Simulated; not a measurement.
# LiNO3: a trial structure relaxed, part 3 of 3

Where does LiNO3 go from the start given, ScFeO3 type (R3c, No. 161)?

DFT PBE, scalar-relativistic, plane waves, PAW.

## 4. Full relaxation

The input, input.yaml:

```yaml
crystal:
  lattice:
    - [2.3809627079, 1.3746494603, 5.1387309295]
    - [-2.3809627079, 1.3746494603, 5.1387309295]
    - [0.0, -2.7492989207, 5.1387309295]
  atoms:
    - { symbol: Li, position: [0.0, 0.0, 0.0] }
    - { symbol: Li, position: [0.5, 0.5, 0.5] }
    - { symbol: "N", position: [0.75, 0.75, 0.75] }
    - { symbol: "N", position: [0.25, 0.25, 0.25] }
    - { symbol: O, position: [0.9849852797, 0.25, 0.5150147203] }
    - { symbol: O, position: [0.5150147203, 0.9849852797, 0.25] }
    - { symbol: O, position: [0.25, 0.5150147203, 0.9849852797] }
    - { symbol: O, position: [0.0150147203, 0.75, 0.4849852797] }
    - { symbol: O, position: [0.75, 0.4849852797, 0.0150147203] }
    - { symbol: O, position: [0.4849852797, 0.0150147203, 0.75] }
basis:
  ecutwfc: 420
kpoints:
  mp_grid: { grid: [6, 6, 6] }
hamiltonian:
  xc: pbe
scf:
  occupations: { method: gaussian, width: 0.02 }
output:
  forces: true
  stress: true
  eigenvalues: true
relax:
  adjacent_minimum: "off"
  f_tol: 0.01
  max_steps: 80
  cell: { stress_tol: 0.05 }
```

The run is started by

```bash
$ dft run input.yaml --threads 1 --pin off --max-ram 2560MiB --backend cpu --events-out ev --progress --plain --runs-dir out
```

Standard output:

```text
Warning: RAYON_NUM_THREADS=1 ignored (pool sized by the plan → 1); use --threads N
Engine: dft, aarch64-unknown-linux-gnu
Pseudopotentials: kind: paw
Pseudopotential: Li, paw, valence charge 3, recommended cutoff 420 eV (normal), Li.paw
Pseudopotential: N, paw, valence charge 5, recommended cutoff 420 eV (normal), N.paw
Pseudopotential: O, paw, valence charge 6, recommended cutoff 420 eV (normal), O.paw
Functional definition: PBE
  parameter kappa = 0.804
  parameter beta = 0.06672455060314922
  exchange = pbe_x(kappa = kappa, mu = beta*pi^2/3)
  correlation = pbe_c(beta = beta)
Crystal: 10 atoms, lattice volume = 100.914 Å³
Basis set: ecut = 420 eV, 1937 PW (Γ), exchange–correlation on 80×80×80 points (8 copies of the dense FFT grid, shifted against one another)
Bands: 36, of which v1, the nominal top of the filled ones, is band 26 counted from 1 (25 counted from 0)
Symmetry: 12 space group operations
Space group: R-3c (ITA 167), of the structure as read, at distance tolerance 4.7e-5 Å
k-points: 32 of 216
Non-local potential: Li, projectors of the file, l = 0: 3, l = 1: 2, l = 2: 1
Non-local potential: N, projectors of the file, l = 0: 2, l = 1: 2, l = 2: 1
Non-local potential: O, projectors of the file, l = 0: 2, l = 1: 2, l = 2: 1
PAW form: soft (Blöchl's): semilocal exchange-correlation on the pseudo side does not see the compensation charge
PAW one-centre angular grid: Li, 110 points (default); XC on 64 Gauss nodes
PAW one-centre angular grid: N, 110 points (default); XC on 64 Gauss nodes
PAW one-centre angular grid: O, 110 points (default); XC on 64 Gauss nodes
Initial density: superposition of atomic densities (neutral atoms: chi_scale 0, normalization atom), corrected by the library's trained network
Initial wavefunctions: pseudopotential atomic-orbital guess
Functional: x = pbe(κ = 0.804, μ = 0.2195149727645171), c = pbe(β = 0.06672455060314922)
SCF iter   1: F=—  HF=-4576.885729 eV  |F-HF|=—  |Δ(HF+E_count)|=         —  Δρ=1.99e-3  dr2=9.06e-4  ethr=1.77e-3  ⟨swp⟩=6.7  Hψ=5100  notcnv=0  defer=2
preconditioner: auto → Resta (q_TF=auto, 2.443 Å⁻¹)  ε∞=3.1  [insulator: Δε(μ)=3.076 eV  Ē_g=17.843 eV  σ=0.020 eV  W_gap=1.00  n_scr=20 (ndim 8)  ℏωp=25.6 eV  f_vac=0.020  D(μ)=0.00/eV (n_scr^D=0)  ε∞_Penn≈3.1]
SCF iter   2: F=—  HF=-4576.888003 eV  |F-HF|=—  |Δ(HF+E_count)|=   2.27e-3  Δρ=9.82e-4  dr2=2.17e-4  ethr=1.74e-6  ⟨swp⟩=2.1  Hψ=2052  notcnv=0  defer=106
SCF iter   3: F=—  HF=-4576.889077 eV  |F-HF|=—  |Δ(HF+E_count)|=   1.07e-3  Δρ=1.70e-4  dr2=2.12e-5  ethr=4.17e-7  ⟨swp⟩=2.1  Hψ=1746  notcnv=0  defer=106
SCF iter   4: F=—  HF=-4576.889104 eV  |F-HF|=—  |Δ(HF+E_count)|=   2.73e-5  Δρ=7.16e-5  dr2=2.71e-6  ethr=4.07e-8  ⟨swp⟩=3.0  Hψ=2097  notcnv=0  defer=106
SCF iter   5: F=—  HF=-4576.889105 eV  |F-HF|=—  |Δ(HF+E_count)|=   1.02e-6  Δρ=2.94e-5  dr2=6.05e-7  ethr=5.20e-9  ⟨swp⟩=2.0  Hψ=1696  notcnv=0  defer=106
SCF iter   6: F=-4576.889105 eV  HF=-4576.889105 eV  |F-HF|=4.61e-9  |Δ(HF+E_count)|=   2.67e-7  Δρ=7.06e-6  dr2=2.83e-8  ethr=1.92e-10  ⟨swp⟩=8.7  Hψ=5291  notcnv=0
SCF 1 converged in 6 iterations: F = -4576.889105 eV  dr2 = 2.83e-8
relax step   1: F+E_penalty+E_count = -4576.88910528 eV  Δ(F+E_penalty+E_count) = +0.000e0 eV  max|allowed force component| = 2.620e-2 eV/Å  Δτ_max = 0.0000 Å  P = -0.062 GPa  Ω = 100.914 Å³  (6 SCF iters, dr2 threshold 1.00e-7 eV, accepted)
Crystal: 10 atoms, lattice volume = 100.963 Å³
Initial density: handed on by an earlier stage of this run
Initial wavefunctions: those handed on with the density
iter 1 solved again at ethr=1.70e-8 eV; its pass at ethr=3.10e-3 eV (dr2=8.86e-6 eV) is discarded
SCF iter   1: F=—  HF=-4576.888846 eV  |F-HF|=—  |Δ(HF+E_count)|=         —  Δρ=1.73e-4  dr2=1.08e-5  ethr=1.70e-8  ⟨swp⟩=2.1  Hψ=4572  notcnv=0
preconditioner: auto → Resta (q_TF=auto, 2.443 Å⁻¹)  ε∞=3.1  [insulator: Δε(μ)=3.083 eV  Ē_g=17.848 eV  σ=0.020 eV  W_gap=1.00  n_scr=20 (ndim 8)  ℏωp=25.6 eV  f_vac=0.020  D(μ)=0.00/eV (n_scr^D=0)  ε∞_Penn≈3.1]
SCF iter   2: F=—  HF=-4576.888866 eV  |F-HF|=—  |Δ(HF+E_count)|=   2.02e-5  Δρ=7.20e-5  dr2=1.33e-6  ethr=1.70e-8  ⟨swp⟩=2.1  Hψ=1585  notcnv=0
SCF iter   3: F=—  HF=-4576.888866 eV  |F-HF|=—  |Δ(HF+E_count)|=   1.89e-7  Δρ=1.45e-5  dr2=7.10e-8  ethr=2.56e-9  ⟨swp⟩=2.0  Hψ=1552  notcnv=0
SCF iter   4: F=-4576.888866 eV  HF=-4576.888866 eV  |F-HF|=2.10e-10  |Δ(HF+E_count)|=   1.17e-8  Δρ=2.15e-6  dr2=5.49e-9  ethr=8.25e-11  ⟨swp⟩=7.7  Hψ=5065  notcnv=0
SCF 2 converged in 4 iterations: F = -4576.888866 eV  dr2 = 5.49e-9
relax step   2: F+E_penalty+E_count = -4576.88886632 eV  Δ(F+E_penalty+E_count) = +2.390e-4 eV  max|allowed force component| = 9.631e-3 eV/Å  Δτ_max = 0.0003 Å  P = -0.023 GPa  Ω = 100.963 Å³  energy of the carried Pulay correction = -2.731e-4 eV  (4 SCF iters, dr2 threshold 4.29e-8 eV, accepted)
Initial wavefunctions: pseudopotential atomic-orbital guess (no wavefunctions were taken with the density)
iter 1 solved again at ethr=6.98e-8 eV; its pass at ethr=3.10e-3 eV (dr2=3.63e-5 eV) is discarded
SCF iter   1: F=—  HF=-4576.889181 eV  |F-HF|=—  |Δ(HF+E_count)|=         —  Δρ=5.91e-6  dr2=8.57e-9  ethr=6.98e-8  ⟨swp⟩=3.2  Hψ=8354  notcnv=0
eigensolver tolerance schedule: the retry pair's looser diagonalisation over-reported the residual by 4234.26 of it (diagonalisation noise at 0.11 of the residual, at the tolerance the schedule requests for it); recorded, not acted on — ethr = c·dr2/N_el stays at c = 1.0e-1
preconditioner: auto → Resta (q_TF=auto, 2.443 Å⁻¹)  ε∞=3.1  [insulator: Δε(μ)=3.083 eV  Ē_g=17.847 eV  σ=0.020 eV  W_gap=1.00  n_scr=20 (ndim 8)  ℏωp=25.6 eV  f_vac=0.020  D(μ)=0.00/eV (n_scr^D=0)  ε∞_Penn≈3.1]
SCF iter   2: F=—  HF=-4576.889203 eV  |F-HF|=—  |Δ(HF+E_count)|=   2.21e-5  Δρ=3.12e-6  dr2=3.00e-9  ethr=1.65e-11  ⟨swp⟩=2.9  Hψ=2097  notcnv=0
SCF iter   3: F=—  HF=-4576.889203 eV  |F-HF|=—  |Δ(HF+E_count)|=   3.74e-9  Δρ=3.54e-7  dr2=1.62e-10  ethr=5.76e-12  ⟨swp⟩=2.4  Hψ=1976  notcnv=0
SCF iter   4: F=-4576.889203 eV  HF=-4576.889203 eV  |F-HF|=1.09e-11  |Δ(HF+E_count)|=  5.00e-11  Δρ=1.37e-7  dr2=1.70e-11  ethr=1.00e-12  ⟨swp⟩=5.1  Hψ=3766  notcnv=0
SCF 3 converged in 4 iterations: F = -4576.889203 eV  dr2 = 1.70e-11
relax step   3: F+E_penalty+E_count = -4576.88920342 eV  Δ(F+E_penalty+E_count) = -3.371e-4 eV  max|allowed force component| = 9.700e-3 eV/Å  Δτ_max = 0.0000 Å  P = -0.018 GPa  Ω = 100.963 Å³  stress off target by 1.22e-1 GPa  SCF on the basis re-selected at this cell (its energy is not comparable with the rows above)  (4 SCF iters)
basis re-selected at this cell: Δ(F+E_penalty+E_count) = -3.371e-4 eV, ΔP = +0.005 GPa vs the last step (what re-selecting the basis moved, of the pressure what is left beyond the Pulay correction that the steps carried, after the strain that the cell walked since its last selection, with what the two solves' SCF thresholds leave and, on support functions, any second-order correction that the steps lacked; it is no measure of the basis error at this ecutwfc). This SCF's stress stands 1.22e-1 GPa from its target on what of the cell is left free (relax.cell.stress_tol is 5.00e-2 GPa) and its largest allowed force component is 9.70e-3 eV/Å (relax.f_tol is 1.00e-2 eV/Å): not within both, so this SCF does not close the relaxation
Crystal: 10 atoms, lattice volume = 101.043 Å³
Basis set: ecut = 420 eV, 1949 PW (Γ), exchange–correlation on 80×80×80 points (8 copies of the dense FFT grid, shifted against one another)
iter 1 solved again at ethr=9.24e-8 eV; its pass at ethr=3.10e-3 eV (dr2=4.80e-5 eV) is discarded
SCF iter   1: F=—  HF=-4576.888631 eV  |F-HF|=—  |Δ(HF+E_count)|=         —  Δρ=3.51e-4  dr2=2.94e-5  ethr=9.24e-8  ⟨swp⟩=2.9  Hψ=5272  notcnv=0
preconditioner: auto → Resta (q_TF=auto, 2.442 Å⁻¹)  ε∞=3.1  [insulator: Δε(μ)=3.079 eV  Ē_g=17.847 eV  σ=0.020 eV  W_gap=1.00  n_scr=22 (ndim 8)  ℏωp=25.6 eV  f_vac=0.021  D(μ)=0.00/eV (n_scr^D=0)  ε∞_Penn≈3.1]
SCF iter   2: F=—  HF=-4576.888653 eV  |F-HF|=—  |Δ(HF+E_count)|=   2.23e-5  Δρ=1.66e-4  dr2=6.04e-6  ethr=5.65e-8  ⟨swp⟩=2.4  Hψ=1676  notcnv=0
SCF iter   3: F=—  HF=-4576.888655 eV  |F-HF|=—  |Δ(HF+E_count)|=   2.20e-6  Δρ=2.94e-5  dr2=5.76e-7  ethr=1.16e-8  ⟨swp⟩=3.0  Hψ=1862  notcnv=0
SCF iter   4: F=—  HF=-4576.888656 eV  |F-HF|=—  |Δ(HF+E_count)|=   1.56e-7  Δρ=1.34e-5  dr2=1.36e-7  ethr=1.11e-9  ⟨swp⟩=2.0  Hψ=1783  notcnv=0
SCF iter   5: F=-4576.888656 eV  HF=-4576.888656 eV  |F-HF|=1.24e-8  |Δ(HF+E_count)|=   3.22e-8  Δρ=3.48e-6  dr2=9.49e-9  ethr=7.13e-11  ⟨swp⟩=7.4  Hψ=4802  notcnv=0
SCF 4 converged in 5 iterations: F = -4576.888656 eV  dr2 = 9.49e-9
relax step   4: F+E_penalty+E_count = -4576.88865558 eV  Δ(F+E_penalty+E_count) = +5.478e-4 eV  max|allowed force component| = 2.045e-3 eV/Å  Δτ_max = 0.0007 Å  P = -0.001 GPa  Ω = 101.043 Å³  energy of the carried Pulay correction = -6.233e-4 eV  (5 SCF iters, dr2 threshold 3.71e-8 eV, accepted)
iter 1 solved again at ethr=7.48e-8 eV; its pass at ethr=3.10e-3 eV (dr2=3.89e-5 eV) is discarded
SCF iter   1: F=—  HF=-4576.889258 eV  |F-HF|=—  |Δ(HF+E_count)|=         —  Δρ=4.25e-5  dr2=9.14e-8  ethr=7.48e-8  ⟨swp⟩=3.2  Hψ=8357  notcnv=0
preconditioner: auto → Resta (q_TF=auto, 2.442 Å⁻¹)  ε∞=3.1  [insulator: Δε(μ)=3.080 eV  Ē_g=17.847 eV  σ=0.020 eV  W_gap=1.00  n_scr=22 (ndim 8)  ℏωp=25.6 eV  f_vac=0.020  D(μ)=0.00/eV (n_scr^D=0)  ε∞_Penn≈3.1]
SCF iter   2: F=—  HF=-4576.889303 eV  |F-HF|=—  |Δ(HF+E_count)|=   4.59e-5  Δρ=2.15e-5  dr2=2.43e-8  ethr=1.76e-10  ⟨swp⟩=2.2  Hψ=1844  notcnv=0
SCF iter   3: F=—  HF=-4576.889311 eV  |F-HF|=—  |Δ(HF+E_count)|=   7.83e-6  Δρ=2.12e-6  dr2=1.89e-9  ethr=4.67e-11  ⟨swp⟩=2.1  Hψ=1842  notcnv=0
SCF iter   4: F=—  HF=-4576.889311 eV  |F-HF|=—  |Δ(HF+E_count)|=   2.76e-8  Δρ=6.52e-7  dr2=4.00e-10  ethr=3.63e-12  ⟨swp⟩=2.0  Hψ=1860  notcnv=0
SCF iter   5: F=-4576.889311 eV  HF=-4576.889311 eV  |F-HF|=7.48e-10  |Δ(HF+E_count)|=  9.28e-11  Δρ=2.64e-7  dr2=5.08e-11  ethr=1.00e-12  ⟨swp⟩=4.7  Hψ=3792  notcnv=0
SCF 5 converged in 5 iterations: F = -4576.889311 eV  dr2 = 5.08e-11
relax step   5: F+E_penalty+E_count = -4576.88931125 eV  Δ(F+E_penalty+E_count) = -6.557e-4 eV  max|allowed force component| = 1.940e-3 eV/Å  Δτ_max = 0.0000 Å  P = +0.007 GPa  Ω = 101.043 Å³  stress off target by 1.47e-2 GPa  SCF on the basis re-selected at this cell (its energy is not comparable with the rows above)  (5 SCF iters)
basis re-selected at this cell: Δ(F+E_penalty+E_count) = -6.557e-4 eV, ΔP = +0.008 GPa vs the last step (what re-selecting the basis moved, of the pressure what is left beyond the Pulay correction that the steps carried, after the strain that the cell walked since its last selection, with what the two solves' SCF thresholds leave and, on support functions, any second-order correction that the steps lacked; it is no measure of the basis error at this ecutwfc). This SCF's stress stands 1.47e-2 GPa from its target on what of the cell is left free (relax.cell.stress_tol is 5.00e-2 GPa) and its largest allowed force component is 1.94e-3 eV/Å (relax.f_tol is 1.00e-2 eV/Å): within both
SCF converged after 5 iterations
Free energy (F): -4576.889311 eV
Harris-Foulkes:  -4576.889311 eV  (|F-HF|=7.48e-10)
Internal energy: -4576.889311 eV  (E = F + TS)
E sigma→0 (E₀):  -4576.889311 eV
Fermi energy:    3.919500 eV
--- Per-component energies (eV) ---
  E_band       = -469.331146
  E_kinetic    = 1353.606189
  E_local      = -3436.413985  (includes V_loc(G=0)·N_el)
  E_nonlocal   = 313.855600
  E_hartree    = 1156.586659
  E_xc         = -577.611134
  E_vxc        = -736.108987  (∫ρ·V_xc dr)
  E_paw        = -1244.409948  (= ΣΔE_a)
  E_vpaw       = -277.457952  (= ΣTr[D̂ρ^β])
  E_aug_tail   = 0.014582  (compensation charges beyond the density's cutoff)
  E_ewald      = -2142.517274
  E_smearing   = -0.000000  (= −TS)
  E_closure    = 0.000000  (closes the sum)
  Σ components = -4576.889311   (vs F -4576.889311, Δ=0.00e0)
--- Forces (eV/Å), atoms counted from 1 ---
  atom   1  Li     0.00000000     0.00000000     0.00000000
  atom   2  Li     0.00000000     0.00000000     0.00000000
  atom   3  N      0.00000000     0.00000000     0.00000000
  atom   4  N     -0.00000000     0.00000000    -0.00000000
  atom   5  O      0.00096997     0.00168004     0.00000000
  atom   6  O     -0.00193994    -0.00000000    -0.00000000
  atom   7  O      0.00096997    -0.00168004    -0.00000000
  atom   8  O     -0.00096997    -0.00168004    -0.00000000
  atom   9  O     -0.00096997     0.00168004     0.00000000
  atom  10  O      0.00193994     0.00000000     0.00000000
  max |Σ_I F_I| component: 4.63e-18 eV/Å
--- Stress (GPa, compression-positive) ---
        0.002828      -0.000000       0.000000
       -0.000000       0.002828      -0.000000
        0.000000      -0.000000       0.014723
  P = ⅓ Tr σ = 0.0068 GPa (0.068 kbar)
--- Band table (eV; the first three rows and the last of 32) ---
  k-point 0: bands = ["-40.9048", "-40.9026", "-23.1932", "-23.0054", "-17.6029", "-17.6029", "-17.4975", "-17.4975", "-7.6251", "-7.3912", "-5.8529", "-5.0147", "-5.0147", "-4.7214", "-4.7214", "-4.6387", "0.3803", "0.3803", "0.3830", "0.3830", "0.8165", "0.8165", "1.4463", "1.4463", "1.5393", "1.6867", "5.4593", "6.1348", "8.9178", "11.1924", "13.4190", "13.4190", "13.8125", "13.8340", "14.5253", "14.5253"]
  k-point 1: bands = ["-40.9047", "-40.9027", "-23.1748", "-23.0111", "-17.6201", "-17.6030", "-17.5253", "-17.5112", "-7.5085", "-7.2896", "-5.7910", "-4.9932", "-4.9724", "-4.8879", "-4.7079", "-4.5729", "0.1689", "0.2007", "0.3191", "0.3711", "0.7405", "0.7626", "1.2794", "1.3055", "1.7702", "1.8788", "5.5343", "6.1410", "9.2764", "11.4094", "12.7247", "13.1736", "13.4530", "14.0825", "14.5214", "14.6115"]
  k-point 2: bands = ["-40.9042", "-40.9031", "-23.1282", "-23.0323", "-17.6469", "-17.5976", "-17.5880", "-17.5441", "-7.2407", "-7.0943", "-5.6073", "-5.1271", "-4.9265", "-4.8774", "-4.7077", "-4.6169", "-0.1582", "-0.0986", "0.0571", "0.2345", "0.5998", "0.7732", "1.0714", "1.1232", "2.1048", "2.1942", "5.7282", "6.1014", "10.1224", "11.4698", "12.1635", "12.5624", "13.3284", "13.4821", "14.8246", "15.0089"]
  k-point 31: bands = ["-40.9037", "-40.9037", "-23.1003", "-23.1003", "-17.5511", "-17.5511", "-17.5511", "-17.5511", "-7.6000", "-7.6000", "-5.1207", "-5.1207", "-4.8582", "-4.8582", "-4.8582", "-4.8582", "0.4751", "0.4751", "0.4751", "0.4751", "0.9957", "0.9957", "0.9957", "0.9957", "1.5887", "1.5887", "5.5843", "5.5843", "10.2988", "10.2988", "13.5029", "13.5029", "13.5029", "13.5029", "14.1785", "14.1785"]
--- Relaxed structure (3 steps of the walk, 3 accepted, 2 SCFs on fresh bases) ---
  F+E_penalty+E_count = -4576.88931125 eV   max|allowed force component| = 1.940e-3 eV/Å   (the final SCF, on the basis selected at the relaxed cell)
  cell:  # Å, volume = 101.0425 Å³
    - [2.379669932844917, 1.3739030762937652, 5.150863543457533]
    - [-2.379669932844917, 1.3739030762937652, 5.150863543457533]
    - [-4.1458594548968643e-35, -2.7478061526376494, 5.150863543444166]
  atoms:
    - { symbol: Li, position: [4.072481816631761e-21, -2.757962244226903e-21, -1.314519572408277e-21] }
    - { symbol: Li, position: [0.5000000000000001, 0.5000000000000001, 0.5000000000000001] }
    - { symbol: N, position: [0.7500000000000001, 0.7500000000000001, 0.7500000000000001] }
    - { symbol: N, position: [0.25000000000000006, 0.25000000000000006, 0.25000000000000006] }
    - { symbol: O, position: [0.9849162357566181, 0.25000000000000017, 0.5150837642433822] }
    - { symbol: O, position: [0.5150837642433821, 0.9849162357566181, 0.25000000000000006] }
    - { symbol: O, position: [0.25000000000000006, 0.5150837642433821, 0.9849162357566179] }
    - { symbol: O, position: [0.015083764243382203, 0.75, 0.484916235756618] }
    - { symbol: O, position: [0.75, 0.4849162357566179, 0.015083764243382147] }
    - { symbol: O, position: [0.484916235756618, 0.015083764243382147, 0.75] }
```

Wall time 33 s (1 thread of Arm Neoverse V2, shared host); peak memory 0.41 GiB.

The steps of the relaxation:

| step | E - E(step 1) (eV/cell) | largest force component (eV/Å) | pressure (GPa) | volume (Å³) |
| --- | --- | --- | --- | --- |
| 1 | 0.0000 | 0.0262 | -0.06 | 100.91 |
| 2 | 0.0002 | 0.0096 | -0.02 | 100.96 |
| 3 | -0.0001 | 0.0097 | -0.02 | 100.96 |
| 4 | 0.0004 | 0.0020 | 0.00 | 101.04 |
| 5 | -0.0002 | 0.0019 | 0.01 | 101.04 |

Step 1 is the start. Steps 3, 5 each repeat the geometry before them on a plane-wave basis chosen anew, so the energy can jump there without any move.

Lengths and angles in the start's conventional setting:

|  | before | after | change |
| --- | --- | --- | --- |
| a (Å) | 4.762 | 4.759 | -0.1 % |
| b (Å) | 4.762 | 4.759 | -0.1 % |
| c (Å) | 15.416 | 15.453 | +0.2 % |
| volume (Å³/atom) | 10.09 | 10.10 | +0.1 % |
| shortest distance (Å) | 1.262 | 1.262 | 0.0 % |
| space group (0.01 Å) | R-3c | R-3c | same |

The run keeps the 12 symmetry operations of the start, so it could not have lowered the symmetry.

## 5. Variant: xc lda, ecutwfc left out

The input, input.yaml:

```yaml
crystal:
  lattice:
    - [2.3796699328, 1.3739030763, 5.1508635435]
    - [-2.3796699328, 1.3739030763, 5.1508635435]
    - [0.0, -2.7478061526, 5.1508635434]
  atoms:
    - { symbol: Li, position: [0.0, 0.0, 0.0] }
    - { symbol: Li, position: [0.5, 0.5, 0.5] }
    - { symbol: "N", position: [0.75, 0.75, 0.75] }
    - { symbol: "N", position: [0.25, 0.25, 0.25] }
    - { symbol: O, position: [0.9849162358, 0.25, 0.5150837642] }
    - { symbol: O, position: [0.5150837642, 0.9849162358, 0.25] }
    - { symbol: O, position: [0.25, 0.5150837642, 0.9849162358] }
    - { symbol: O, position: [0.0150837642, 0.75, 0.4849162358] }
    - { symbol: O, position: [0.75, 0.4849162358, 0.0150837642] }
    - { symbol: O, position: [0.4849162358, 0.0150837642, 0.75] }
kpoints:
  mp_grid: { grid: [6, 6, 6] }
hamiltonian:
  xc: lda
scf:
  occupations: { method: gaussian, width: 0.02 }
output:
  forces: true
  eigenvalues: true
  stress: true
```

The run is started by

```bash
$ dft run input.yaml --threads 1 --pin off --max-ram 2560MiB --backend cpu --events-out ev --progress --plain --runs-dir out
```

Standard output, shortened:

```text
Warning: RAYON_NUM_THREADS=1 ignored (pool sized by the plan → 1); use --threads N
[...]
[... 4 set-up lines as earlier in the session ...]
Functional definition: SPW92
[...]
Crystal: 10 atoms, lattice volume = 101.043 Å³
[...]
  atom   5  O      0.44621016     0.77285866     0.00000000
  atom   6  O     -0.89242031     0.00000000     0.00000000
  atom   7  O      0.44621016    -0.77285866    -0.00000000
  atom   8  O     -0.44621016    -0.77285866    -0.00000000
[...]
--- Stress (GPa, compression-positive) ---
      -10.377073       0.000000       0.000000
        0.000000     -10.377073      -0.000000
        0.000000      -0.000000      -5.470697
  P = ⅓ Tr σ = -8.7416 GPa (-87.416 kbar)
--- Band table (eV; the first three rows and the last of 32) ---
[...]
```

Wall time 6.2 s (1 thread of Arm Neoverse V2, shared host); peak memory 0.37 GiB.

| run | ending | energy change | pressure (GPa) | gap (eV) | force (eV/Å) | cycles | time |
| --- | --- | --- | --- | --- | --- | --- | --- |
| step 4 | converged | - | 0.0 | 3.08 | 0.00 | - | 33 s |
| variant | converged | not comparable | -8.7 | 2.95 | 0.89 | 7 | 6.2 s |

A change of functional puts the total energy on another scale; the pressure goes from 0.0 to -8.7 GPa, the gap on the mesh goes from 3.08 to 2.95 eV and the largest force goes from 0.00 to 0.89 eV/Å. At this fixed cell a lower pressure means that this functional prefers a smaller volume than the reference.

## 6. Results

The summary covers parts 1 to 3. Changes of volume or cell count from the first structure of part 1.

Formation energies count from the elements, computed with the same settings in runs not shown here.

| quantity | value |
| --- | --- |
| cell (conventional) | a = 4.759 Å, b = 4.759 Å, c = 15.453 Å, α = 90.00°, β = 90.00°, γ = 120.00° |
| space group | R-3c (No. 167) |
| volume | 10.10 Å³/atom |
| gap on the mesh | 3.08 eV |
| formation energy from the elements | -0.968 eV/atom |

The structure ended in another space group than at the start: R3c to R-3c. With -0.97 eV/atom it lies under the elements, which doesn't yet make it stable against other compounds of them.

The gaps are Kohn-Sham values of a semilocal functional, not quasiparticle or optical gaps. Such gaps usually fall short of the measured ones.
